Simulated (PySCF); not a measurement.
# C5H8F2Se: vibronic structure

Aim: compute the vibronic structure of C5H8F2Se (`C=CC(F)(F)C[Se]C`).

Programs: PySCF 2.14.0, with routines of our own; each step states its level. All values are computed. Atoms count from 0.

## Step 1: The starting structure

16 atoms, charge 0, multiplicity 1; geometry from: GFN2-xTB.

## Step 2: Vibronic structure: TDDFT CAM-B3LYP/6-31G*

The job: settings as JSON, then the geometry in Å.

```
{"job": {"kind": "vib", "xc": "CAM-B3LYP", "basis": "6-31G*", "tda": false}, "charge": 0, "multiplicity": 1}
C     -2.907323     0.503632    -0.565354
C     -2.126994     0.379994     0.490342
C     -0.989350    -0.599128     0.569894
F     -1.137581    -1.609810    -0.333550
F     -0.995601    -1.219895     1.789056
C      0.360967     0.061871     0.357962
Se     1.775530    -1.305456     0.501951
C      3.251016    -0.064083     0.192902
H     -2.777856    -0.117223    -1.435766
H     -3.707769     1.221659    -0.592763
H     -2.244904     0.978962     1.380853
H      0.393612     0.510237    -0.636555
H      0.523896     0.822906     1.122643
H      3.265011     0.692259     0.973609
H      3.141327     0.396871    -0.785570
H      4.168420    -0.643851     0.226418
```

Method: TDDFT CAM-B3LYP/6-31G* vertical-gradient vibronic structure (displaced harmonic oscillators, Condon), gas phase.

Command:

```sh
$ OMP_NUM_THREADS=1 python excited_run.py task.json out
```

The driver reads the jobs from task.json and runs them one after another.

The log of the run:

```text
final grid: 63608 points
cycle   1  E = -2796.0787231199  dE =  1.609e-01  |g| = 8.147e-01  |ddm| = 3.729e+00
cycle   2  E = -2796.0338303090  dE =  4.489e-02  |g| = 1.030e+00  |ddm| = 1.237e+00
cycle   3  E = -2796.2059077872  dE = -1.721e-01  |g| = 7.178e-02  |ddm| = 6.710e-01
cycle   4  E = -2796.2068937633  dE = -9.860e-04  |g| = 3.041e-02  |ddm| = 8.735e-02
cycle   5  E = -2796.2071046118  dE = -2.108e-04  |g| = 1.008e-02  |ddm| = 3.330e-02
cycle   6  E = -2796.2071301752  dE = -2.556e-05  |g| = 2.172e-03  |ddm| = 1.100e-02
cycle   7  E = -2796.2071313373  dE = -1.162e-06  |g| = 5.716e-04  |ddm| = 2.482e-03
cycle   8  E = -2796.2071314250  dE = -8.763e-08  |g| = 1.840e-04  |ddm| = 9.593e-04
cycle   9  E = -2796.2071314324  dE = -7.441e-09  |g| = 6.953e-05  |ddm| = 2.266e-04
cycle  10  E = -2796.2071314334  dE = -9.804e-10  |g| = 1.541e-05  |ddm| = 7.071e-05
converged SCF energy = -2796.2071314334

Singlet excitations (eV, f): 4.830 (0.0002)  5.935 (0.0003)  7.079 (0.0006)  7.678 (0.4596)  7.696 (0.0542)  8.017 (0.2101)

State S1  4.8303 eV  f = 0.00016  H->L+1 0.72, H->L 0.27
  relaxed dipole 3.461 D, largest gradient of the excitation energy 0.0914 Eh/bohr
  mode    cm-1        S   lambda/meV  Raman
    6    173.9   13.9544     300.9   0.408
   14    639.6    2.5284     200.5   1.000
    7    224.2    4.4062     122.5   0.214
   12    542.5    1.2851      86.4   0.366
    4    101.1    6.8212      85.5   0.067
   15    682.5    0.7167      60.6   0.323
   10    422.2    1.0026      52.5   0.173
   13    573.6    0.6455      45.9   0.205
   18    870.6    0.2440      26.3   0.179
   32   1433.8    0.0230       4.1   0.046
   29   1289.0    0.0192       3.1   0.031
   27   1204.3    0.0162       2.4   0.023
  reorganisation energy 1.0002 eV, total S 31.848, 0-0 3.8301 eV

State S4  7.6783 eV  f = 0.45960  H-1->L 0.62, H-3->L 0.21
  relaxed dipole 3.306 D, largest gradient of the excitation energy 0.0899 Eh/bohr
  mode    cm-1        S   lambda/meV  Raman
   34   1709.9    0.8360     177.2   1.000
   15    682.5    1.9577     165.7   0.373
   20    907.9    0.4800      54.0   0.162
   28   1262.6    0.3401      53.2   0.222
   10    422.2    0.6182      32.4   0.045
   23   1013.0    0.2441      30.7   0.102
   25   1125.8    0.1989      27.8   0.103
    3     58.8    3.6479      26.6   0.005
   24   1084.8    0.1522      20.5   0.073
   22   1010.5    0.0949      11.9   0.040
   14    639.6    0.1485      11.8   0.025
   30   1396.6    0.0454       7.9   0.036
  reorganisation energy 0.6519 eV, total S 9.231, 0-0 7.0264 eV
  absorption maximum 7.610 eV, width 0.702 eV

State S6  8.0167 eV  f = 0.21005  H-3->L 0.51, H-1->L 0.27
  relaxed dipole 3.079 D, largest gradient of the excitation energy 0.0883 Eh/bohr
  mode    cm-1        S   lambda/meV  Raman
   34   1709.9    0.7361     156.1   1.000
   20    907.9    1.1569     130.2   0.443
   23   1013.0    0.8964     112.6   0.427
   28   1262.6    0.5974      93.5   0.442
   22   1010.5    0.5852      73.3   0.278
   15    682.5    0.7717      65.3   0.167
   10    422.2    0.6149      32.2   0.051
   14    639.6    0.4002      31.7   0.076
   25   1125.8    0.1161      16.2   0.068
   24   1084.8    0.1154      15.5   0.063
    3     58.8    1.5819      11.5   0.003
   30   1396.6    0.0658      11.4   0.060
  reorganisation energy 0.8088 eV, total S 9.541, 0-0 7.2079 eV
  absorption maximum 7.956 eV, width 0.776 eV

State T1  4.2475 eV  f = 0.00000  H->L+1 0.71, H->L 0.26
  relaxed dipole 3.371 D, largest gradient of the excitation energy 0.0945 Eh/bohr
  mode    cm-1        S   lambda/meV  Raman
    6    173.9   13.2929     286.7   0.334
   14    639.6    2.9419     233.3   1.000
    7    224.2    5.2044     144.7   0.217
   12    542.5    1.5588     104.9   0.381
    4    101.1    5.6816      71.2   0.048
   15    682.5    0.7999      67.7   0.310
   10    422.2    1.2420      65.0   0.184
   13    573.6    0.5772      41.0   0.158
   18    870.6    0.2322      25.1   0.146
   32   1433.8    0.0217       3.9   0.037
   29   1289.0    0.0179       2.9   0.025
    8    241.9    0.0926       2.8   0.005
  reorganisation energy 1.0598 eV, total S 31.838, 0-0 3.1878 eV
```

Run time: 81 s. Hardware: 1 thread of Intel Xeon Platinum 8488C, shared host; peak memory 0.93 GiB.

## Step 3: Vibronic structure: TDDFT wB97X/6-31G*

Settings changed since step 2:

```diff
@@ -1,2 +1,2 @@
-{"job": {"kind": "vib", "xc": "CAM-B3LYP", "basis": "6-31G*", "tda": false}, "charge": 0, "multiplicity": 1}
+{"job": {"kind": "vib", "xc": "wB97X", "basis": "6-31G*", "tda": false, "nstates": 4, "grid": 2}, "charge": 0, "multiplicity": 1}
 C     -2.907323     0.503632    -0.565354
```

With the program's defaults for keys left out, this is: TDDFT wB97X/6-31G* vertical-gradient vibronic structure (displaced harmonic oscillators, Condon), gas phase.

The log of the run:

```text
coarse grid: 63608 points
cycle   1  E = -2796.0497798946  dE =  2.728e-01  |g| = 8.330e-01  |ddm| = 3.684e+00
cycle   2  E = -2796.0546711860  dE = -4.891e-03  |g| = 9.187e-01  |ddm| = 1.185e+00
cycle   3  E = -2796.1918568331  dE = -1.372e-01  |g| = 5.808e-02  |ddm| = 5.803e-01
cycle   4  E = -2796.1926554799  dE = -7.986e-04  |g| = 2.340e-02  |ddm| = 7.748e-02
cycle   5  E = -2796.1928005224  dE = -1.450e-04  |g| = 7.267e-03  |ddm| = 3.095e-02
cycle   6  E = -2796.1928155837  dE = -1.506e-05  |g| = 1.989e-03  |ddm| = 9.787e-03
cycle   7  E = -2796.1928167922  dE = -1.209e-06  |g| = 6.254e-04  |ddm| = 3.249e-03
final grid: 135304 points
cycle   8  E = -2796.1922715238  dE = -7.034e-07  |g| = 6.746e-04  |ddm| = 2.357e-03
cycle   9  E = -2796.1922715406  dE = -1.683e-08  |g| = 6.811e-04  |ddm| = 9.649e-04
cycle  10  E = -2796.1922716219  dE = -8.134e-08  |g| = 5.970e-05  |ddm| = 4.565e-04
cycle  11  E = -2796.1922716231  dE = -1.211e-09  |g| = 2.793e-05  |ddm| = 1.042e-04
cycle  12  E = -2796.1922716234  dE = -2.246e-10  |g| = 5.420e-06  |ddm| = 4.458e-05
converged SCF energy = -2796.1922716234

Singlet excitations (eV, f): 4.880 (0.0002)  6.294 (0.0004)  7.668 (0.0150)  7.833 (0.5612)

State S1  4.8800 eV  f = 0.00017  H->L+1 0.77, H->L 0.21
  relaxed dipole 3.492 D, largest gradient of the excitation energy 0.0935 Eh/bohr
  mode    cm-1        S   lambda/meV  Raman
    6    173.9   15.2387     328.6   0.457
   14    639.6    2.4669     195.6   1.000
    7    224.2    4.5713     127.1   0.228
    4    101.1    7.4545      93.4   0.075
   12    542.5    1.1888      80.0   0.347
   13    573.6    0.8245      58.6   0.269
   15    682.5    0.6114      51.7   0.282
   10    422.2    0.8542      44.7   0.151
   18    870.6    0.2845      30.7   0.214
   32   1433.8    0.0228       4.1   0.047
   29   1289.0    0.0188       3.0   0.031
    8    241.9    0.0936       2.8   0.005
  reorganisation energy 1.0292 eV, total S 33.753, 0-0 3.8508 eV

State S3  7.6681 eV  f = 0.01504  H->L+2 0.55, H->L 0.30
  relaxed dipole 8.895 D, largest gradient of the excitation energy 0.0582 Eh/bohr
  mode    cm-1        S   lambda/meV  Raman
    4    101.1   10.7986     135.3   0.086
   34   1709.9    0.4401      93.3   1.000
    6    173.9    2.8668      61.8   0.067
   24   1084.8    0.3650      49.1   0.334
   10    422.2    0.4425      23.2   0.061
   27   1204.3    0.0869      13.0   0.098
   14    639.6    0.1634      13.0   0.052
    3     58.8    1.7269      12.6   0.005
   22   1010.5    0.1001      12.5   0.079
   35   2966.4    0.0331      12.2   0.226
   31   1404.0    0.0598      10.4   0.092
   30   1396.6    0.0573       9.9   0.087
  reorganisation energy 0.4853 eV, total S 17.706, 0-0 7.1827 eV

State S4  7.8330 eV  f = 0.56118  H-1->L 0.72, H-3->L 0.14
  relaxed dipole 3.485 D, largest gradient of the excitation energy 0.1072 Eh/bohr
  mode    cm-1        S   lambda/meV  Raman
   34   1709.9    1.3063     276.9   1.000
   15    682.5    2.0140     170.4   0.246
   20    907.9    0.6267      70.6   0.135
    3     58.8    7.5913      55.4   0.007
   28   1262.6    0.3037      47.5   0.127
   23   1013.0    0.3218      40.4   0.086
   10    422.2    0.6325      33.1   0.030
   25   1125.8    0.2042      28.5   0.068
   24   1084.8    0.1765      23.7   0.054
   22   1010.5    0.1131      14.2   0.030
   30   1396.6    0.0755      13.1   0.039
   26   1157.6    0.0446       6.4   0.016
  reorganisation energy 0.8022 eV, total S 13.839, 0-0 7.0308 eV

State T1  4.3425 eV  f = 0.00000  H->L+1 0.74, H->L 0.22
  relaxed dipole 3.360 D, largest gradient of the excitation energy 0.0979 Eh/bohr
  mode    cm-1        S   lambda/meV  Raman
    6    173.9   14.6980     316.9   0.363
   14    639.6    2.9946     237.5   1.000
    7    224.2    5.4517     151.6   0.224
   12    542.5    1.5485     104.2   0.372
    4    101.1    5.6486      70.8   0.047
   15    682.5    0.7588      64.2   0.289
   10    422.2    1.1818      61.9   0.172
   13    573.6    0.7487      53.2   0.201
   18    870.6    0.2702      29.2   0.167
   32   1433.8    0.0215       3.8   0.036
   11    461.2    0.0550       3.1   0.010
    8    241.9    0.1023       3.1   0.005
  reorganisation energy 1.1095 eV, total S 33.606, 0-0 3.2330 eV
```

Run time: 2.1 min. Hardware: 1 thread of Intel Xeon Platinum 8488C, shared host; peak memory 1.1 GiB.

## Step 4: Outcome

| quantity | value |
| --- | --- |
| S1: vertical, reorganisation, 0-0, total S (step 2, TDDFT CAM-B3LYP/6-31G*, modes from GFN2-xTB) | 4.83, 1.00, 3.83 eV; 31.8 |
| S4: vertical, reorganisation, 0-0, total S (step 2, TDDFT CAM-B3LYP/6-31G*, modes from GFN2-xTB) | 7.68, 0.65, 7.03 eV; 9.2 |
| S6: vertical, reorganisation, 0-0, total S (step 2, TDDFT CAM-B3LYP/6-31G*, modes from GFN2-xTB) | 8.02, 0.81, 7.21 eV; 9.5 |
| S1: vertical, reorganisation, 0-0, total S (step 3, TDDFT wB97X/6-31G*, modes from GFN2-xTB) | 4.88, 1.03, 3.85 eV; 33.8 |
| S3: vertical, reorganisation, 0-0, total S (step 3, TDDFT wB97X/6-31G*, modes from GFN2-xTB) | 7.67, 0.49, 7.18 eV; 17.7 |
| S4: vertical, reorganisation, 0-0, total S (step 3, TDDFT wB97X/6-31G*, modes from GFN2-xTB) | 7.83, 0.80, 7.03 eV; 13.8 |

What this shows: Some states lie very close; unless symmetry makes them partners, their order is unsure. Steps that list no spin-orbit terms leave them out, which matters at and beside the heavy atoms. In steps 2, 3 the harmonic model is doubtful. Where the total S runs above about 15, the geometry moves far on excitation and the harmonic model is stretched, so its 0-0 value is in doubt. The vibronic model keeps the ground-state modes (from xTB) and shifts them along the gradient alone, so it can miss much of the relaxation that a full optimisation finds.
